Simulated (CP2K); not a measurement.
**CHClFNSi (SMILES FC1=N[SiH]1Cl) at B3LYP/6-31G(d) (spherical functions)**

Aim: the vertical ionisation energy of CHClFNSi at B3LYP/6-31G* (spherical functions), from 2 runs. 

Program for the calculation: CP2K 2026.2.

5 further runs of the same task are left out: 1 that didn't finish, 4 set aside as unsound or not needed.

## 1. The molecule

CHClFNSi has 6 atoms, charge 0, and is taken as a singlet. SMILES: `FC1=N[SiH]1Cl`. The shape is that of a PBE0-D4/def2-TZVP optimisation.

Bond lengths: F1–C2 1.310 Å, C2–N3 1.270 Å, C2–Si4 1.756 Å, N3–Si4 1.774 Å, Si4–Cl5 2.023 Å, Si4–H6 1.469 Å. Angles: F1–C2–N3 128.1°, F1–C2–Si4 162.2°, N3–C2–Si4 69.7°, C2–N3–Si4 68.1°, C2–Si4–N3 42.2°, C2–Si4–Cl5 123.2°, N3–Si4–Cl5 119.8°, C2–Si4–H6 125.2°, N3–Si4–H6 120.9°, Cl5–Si4–H6 109.4°.

## 2. The energy at B3LYP/6-31G(d) (spherical functions)

Contents of mol.inp:

```
&GLOBAL
 PROJECT mol
 RUN_TYPE ENERGY
 PRINT_LEVEL MEDIUM
&END GLOBAL

&FORCE_EVAL
 METHOD QS
 &DFT
  BASIS_SET_FILE_NAME ./6_31gs.basis
  POTENTIAL_FILE_NAME POTENTIAL
  &QS
   METHOD GAPW
   EPS_DEFAULT 1.0E-10
  &END QS
  # real-space grids
  &MGRID
   CUTOFF 280
   REL_CUTOFF 50
   NGRIDS 4
  &END MGRID
  &POISSON
   PERIODIC NONE
   POISSON_SOLVER MULTIPOLE
  &END POISSON
  # self-consistent field
  &SCF
   SCF_GUESS ATOMIC
   EPS_SCF 1.0E-07
   MAX_SCF 150
   ADDED_MOS 3
   &DIAGONALIZATION
    ALGORITHM STANDARD
   &END DIAGONALIZATION
   &MIXING
    METHOD DIRECT_P_MIXING
    ALPHA 0.4
   &END MIXING
  &END SCF
  &XC
   &XC_FUNCTIONAL
    &HYB_GGA_XC_B3LYP
    &END HYB_GGA_XC_B3LYP
   &END XC_FUNCTIONAL
   &HF
    FRACTION 0.2
    &SCREENING
     EPS_SCHWARZ 1.0E-10
    &END SCREENING
    &MEMORY
     MAX_MEMORY 1050
    &END MEMORY
   &END HF
  &END XC
  &PRINT
   &MOMENTS
    PERIODIC F
    REFERENCE COM
    MAX_MOMENT 1
   &END MOMENTS
   &MO ON
    ENERGIES T
    OCCUPATION_NUMBERS T
    NDIGITS 6
    &EACH
     QS_SCF 0
    &END EACH
    ADD_LAST NUMERIC
   &END MO
   &LOWDIN ON
   &END LOWDIN
   &HIRSHFELD OFF
   &END HIRSHFELD
  &END PRINT
 &END DFT
 # structure
 &SUBSYS
  &CELL
   ABC 9.1 11.4 9.6
   PERIODIC NONE
  &END CELL
  &COORD
   UNIT bohr
   F      0.2991436    -4.3110322    -1.2069681
   C      0.4093147    -1.9723072    -0.4008109
   N      2.3438273    -0.7402057     0.3042459
   Si    -0.4420069     1.1209855     0.4437077
   Cl    -0.9934290     3.9121110    -2.1098792
   H     -1.5374812     1.8696950     2.8825882
  &END COORD
  &TOPOLOGY
   &CENTER_COORDINATES
   &END CENTER_COORDINATES
  &END TOPOLOGY
  &KIND F
   BASIS_SET 6-31Gs
   POTENTIAL ALL
   LEBEDEV_GRID 194
   RADIAL_GRID 100
  &END KIND
  &KIND C
   BASIS_SET 6-31Gs
   POTENTIAL ALL
   LEBEDEV_GRID 194
   RADIAL_GRID 100
  &END KIND
  &KIND N
   BASIS_SET 6-31Gs
   POTENTIAL ALL
   LEBEDEV_GRID 194
   RADIAL_GRID 100
  &END KIND
  &KIND Si
   BASIS_SET 6-31Gs
   POTENTIAL ALL
   LEBEDEV_GRID 194
   RADIAL_GRID 100
  &END KIND
  &KIND Cl
   BASIS_SET 6-31Gs
   POTENTIAL ALL
   LEBEDEV_GRID 194
   RADIAL_GRID 100
  &END KIND
  &KIND H
   BASIS_SET 6-31Gs
   POTENTIAL ALL
   LEBEDEV_GRID 194
   RADIAL_GRID 100
  &END KIND
 &END SUBSYS
&END FORCE_EVAL
```

The run is started by

```console
OMP_NUM_THREADS=1 cp2k.psmp -i mol.inp > mol.out 2>&1
```

The program printed:

```text
CP2K| version string:                                       CP2K version 2026.2
[...]
 GLOBAL| Method name                                                        CP2K
[...]
 GLOBAL| Run type                                                         ENERGY
[...]
 DFT| Spin restricted Kohn-Sham (RKS) calculation                            RKS
 DFT| Multiplicity                                                             1
[...]
 DFT| Charge                                                                   0
[...]
 FUNCTIONAL| HYB_GGA_XC_B3LYP:
[...]
 QS| Method:                                                                GAPW
[...]
 QS| Density cutoff [a.u.]:                                                140.0
[...]
 QS| Relative density cutoff [a.u.]:                                        25.0
[...]
                             - Atoms:                                          6
[...]
                             - Spherical basis functions:                     80
[...]
 Number of electrons:                                                         54
[...]
     1 P_Mix/Diag. 0.40E+00    8.7     0.40184816      -943.9835648933 -9.44E+02
[...]
    16 DIIS/Diag.  0.48E-07    1.5     0.00000004      -942.9662825003  7.96E-13
  *** SCF run converged in    16 steps ***
[...]
  Overlap energy of the core charge distribution:               0.00000226774993
  Self energy of the core charge distribution:               -507.38902064734015
  Core Hamiltonian energy:                                   -446.25596198200071
  Hartree energy:                                             129.13063147260897
  Exchange-correlation energy:                                -14.38008587377323
  Hartree-Fock Exchange energy:                               -14.03213007320637
[...]
                     Mulliken Population Analysis
 #  Atom  Element  Kind  Atomic population                           Net charge
       1     F        1          9.231565                             -0.231565
       2     C        2          5.609379                              0.390621
       3     N        3          7.371570                             -0.371570
       4     Si       4         13.580620                              0.419380
       5     Cl       5         17.184251                             -0.184251
       6     H        6          1.022614                             -0.022614
 # Total charge                             54.000000                 -0.000000
[...]
  Dipole moment [Debye]
    X= -0.1754097E+01 Y=  0.5948299E+00 Z=  0.9620775E+00  Total=      2.0871683
 ENERGY| Total FORCE_EVAL ( QS ) energy [hartree]           -942.966282500288230
[...]
```

Wall time 32 s (1 thread of Arm Neoverse V1, shared host); peak memory 0.6 GiB.

## 3. The doublet cation

Contents of run.inp:

```
&GLOBAL
   PROJECT run
   RUN_TYPE ENERGY
   PRINT_LEVEL MEDIUM
&END

&FORCE_EVAL
   METHOD QS
   &DFT
      BASIS_SET_FILE_NAME ./6_31gs.basis
      POTENTIAL_FILE_NAME POTENTIAL
      CHARGE 1
      MULTIPLICITY 2
      UNRESTRICTED_KOHN_SHAM T
      &QS
         METHOD GAPW
         EPS_DEFAULT 1.0E-10
      &END
      &MGRID
         CUTOFF 280
         REL_CUTOFF 50
         NGRIDS 4
      &END
      &POISSON
         PERIODIC NONE
         POISSON_SOLVER MULTIPOLE
      &END
      &SCF
         SCF_GUESS ATOMIC
         EPS_SCF 1.0E-06
         MAX_SCF 30
         &OT
            MINIMIZER CG
            PRECONDITIONER FULL_ALL
         &END
         &OUTER_SCF
            EPS_SCF 1.0E-06
            MAX_SCF 8
         &END
      &END
      &XC
         &XC_FUNCTIONAL
            &HYB_GGA_XC_B3LYP
            &END
         &END
         &HF
            FRACTION 0.2
            &SCREENING
               EPS_SCHWARZ 1.0E-10
            &END
            &MEMORY
               MAX_MEMORY 1050
            &END
         &END
      &END
      &PRINT
         &MOMENTS
            PERIODIC F
            REFERENCE COM
            MAX_MOMENT 1
         &END
         &MO_CUBES
            NLUMO 5
            NHOMO -1
            WRITE_CUBE F
         &END
         &LOWDIN ON
         &END
         &HIRSHFELD OFF
         &END
      &END
   &END
   &SUBSYS
      &CELL
         ABC 9.1 11.4 9.6
         PERIODIC NONE
      &END
      &COORD
         F      0.158300    -2.281300    -0.638700
         C      0.216600    -1.043700    -0.212100
         N      1.240300    -0.391700     0.161000
         Si    -0.233900     0.593200     0.234800
         Cl    -0.525700     2.070200    -1.116500
         H     -0.813600     0.989400     1.525400
      &END
      &TOPOLOGY
         &CENTER_COORDINATES
         &END
      &END
      &KIND F
         BASIS_SET 6-31Gs
         POTENTIAL ALL
         LEBEDEV_GRID 194
         RADIAL_GRID 100
      &END
      &KIND C
         BASIS_SET 6-31Gs
         POTENTIAL ALL
         LEBEDEV_GRID 194
         RADIAL_GRID 100
      &END
      &KIND N
         BASIS_SET 6-31Gs
         POTENTIAL ALL
         LEBEDEV_GRID 194
         RADIAL_GRID 100
      &END
      &KIND Si
         BASIS_SET 6-31Gs
         POTENTIAL ALL
         LEBEDEV_GRID 194
         RADIAL_GRID 100
      &END
      &KIND Cl
         BASIS_SET 6-31Gs
         POTENTIAL ALL
         LEBEDEV_GRID 194
         RADIAL_GRID 100
      &END
      &KIND H
         BASIS_SET 6-31Gs
         POTENTIAL ALL
         LEBEDEV_GRID 194
         RADIAL_GRID 100
      &END
   &END
&END
```

The run is started by

```console
OMP_NUM_THREADS=1 cp2k.psmp -i run.inp -o run.out
```

The program printed:

```text
CP2K| version string:                                       CP2K version 2026.2
[...]
 GLOBAL| Method name                                                        CP2K
[...]
 GLOBAL| Run type                                                         ENERGY
[...]
 DFT| Spin unrestricted (spin-polarized) Kohn-Sham calculation               UKS
 DFT| Multiplicity                                                             2
[...]
 DFT| Charge                                                                   1
[...]
 FUNCTIONAL| HYB_GGA_XC_B3LYP:
[...]
 QS| Method:                                                                GAPW
[...]
 QS| Density cutoff [a.u.]:                                                140.0
[...]
 QS| Relative density cutoff [a.u.]:                                        25.0
[...]
                             - Atoms:                                          6
[...]
                             - Spherical basis functions:                     80
[...]
 Number of electrons:                                                         27
[...]
     1 OT CG       0.15E+00   10.0     0.19009031      -912.5064879971 -9.13E+02
[...]
    18 OT CG       0.30E+00    2.6     0.00000052      -942.6058567621 -8.20E-10
  *** SCF run converged in    18 steps ***
[...]
  Overlap energy of the core charge distribution:               0.00000226774965
  Self energy of the core charge distribution:               -507.38902064734015
  Core Hamiltonian energy:                                   -446.70384209885231
  Hartree energy:                                             129.65363047003038
  Exchange-correlation energy:                                -14.09907077853011
  Hartree-Fock Exchange energy:                               -13.95953279785877
[...]
                     Mulliken Population Analysis
 #  Atom  Element  Kind  Atomic population (alpha,beta) Net charge  Spin moment
       1     F        1         4.594332     4.532715    -0.127046     0.061617
       2     C        2         2.841943     2.637889     0.520169     0.204054
       3     N        3         3.852028     3.307648    -0.159676     0.544380
       4     Si       4         6.721864     6.618889     0.659247     0.102975
       5     Cl       5         8.530534     8.439443     0.030023     0.091091
       6     H        6         0.459299     0.463417     0.077284    -0.004118
 # Total charge and spin       27.000000    26.000000     1.000000     1.000000
[...]
  Dipole moment [Debye]
    X= -0.7031189E+00 Y= -0.7294655E+00 Z=  0.2195789E+01  Total=      2.4182611
[...]
 HOMO - LUMO gap [eV] :    2.711913
 ENERGY| Total FORCE_EVAL ( QS ) energy [hartree]           -942.605856762090184
[...]
```

Run time: 3.5 min. Hardware: 1 thread of Arm Neoverse V1, shared host; peak memory 0.74 GiB.

## 4. Results

Level: B3LYP/6-31G* (spherical functions).

| quantity | value |
| --- | --- |
| singlet CHClFNSi: total energy | -942.96628 Eh |
| singlet CHClFNSi: dipole moment | 2.09 D |
| singlet CHClFNSi: HOMO energy | -7.27 eV |
| singlet CHClFNSi: LUMO energy | -0.75 eV |
| singlet CHClFNSi: HOMO–LUMO gap | 6.52 eV |
| doublet cation: total energy | -942.60586 Eh |
| doublet cation: HOMO energy (highest over α and β) | -15.05 eV |
| doublet cation: LUMO energy (lowest over α and β) | -12.33 eV |
| doublet cation: ⟨S²⟩ | 0.755 |
| vertical ionisation energy (to the doublet cation) | 9.808 eV |

**Reading.** Removing an electron at fixed nuclei costs 9.81 eV (946 kJ/mol). The negative HOMO energy of the first species, 7.27 eV, lies 2.54 eV below that difference.
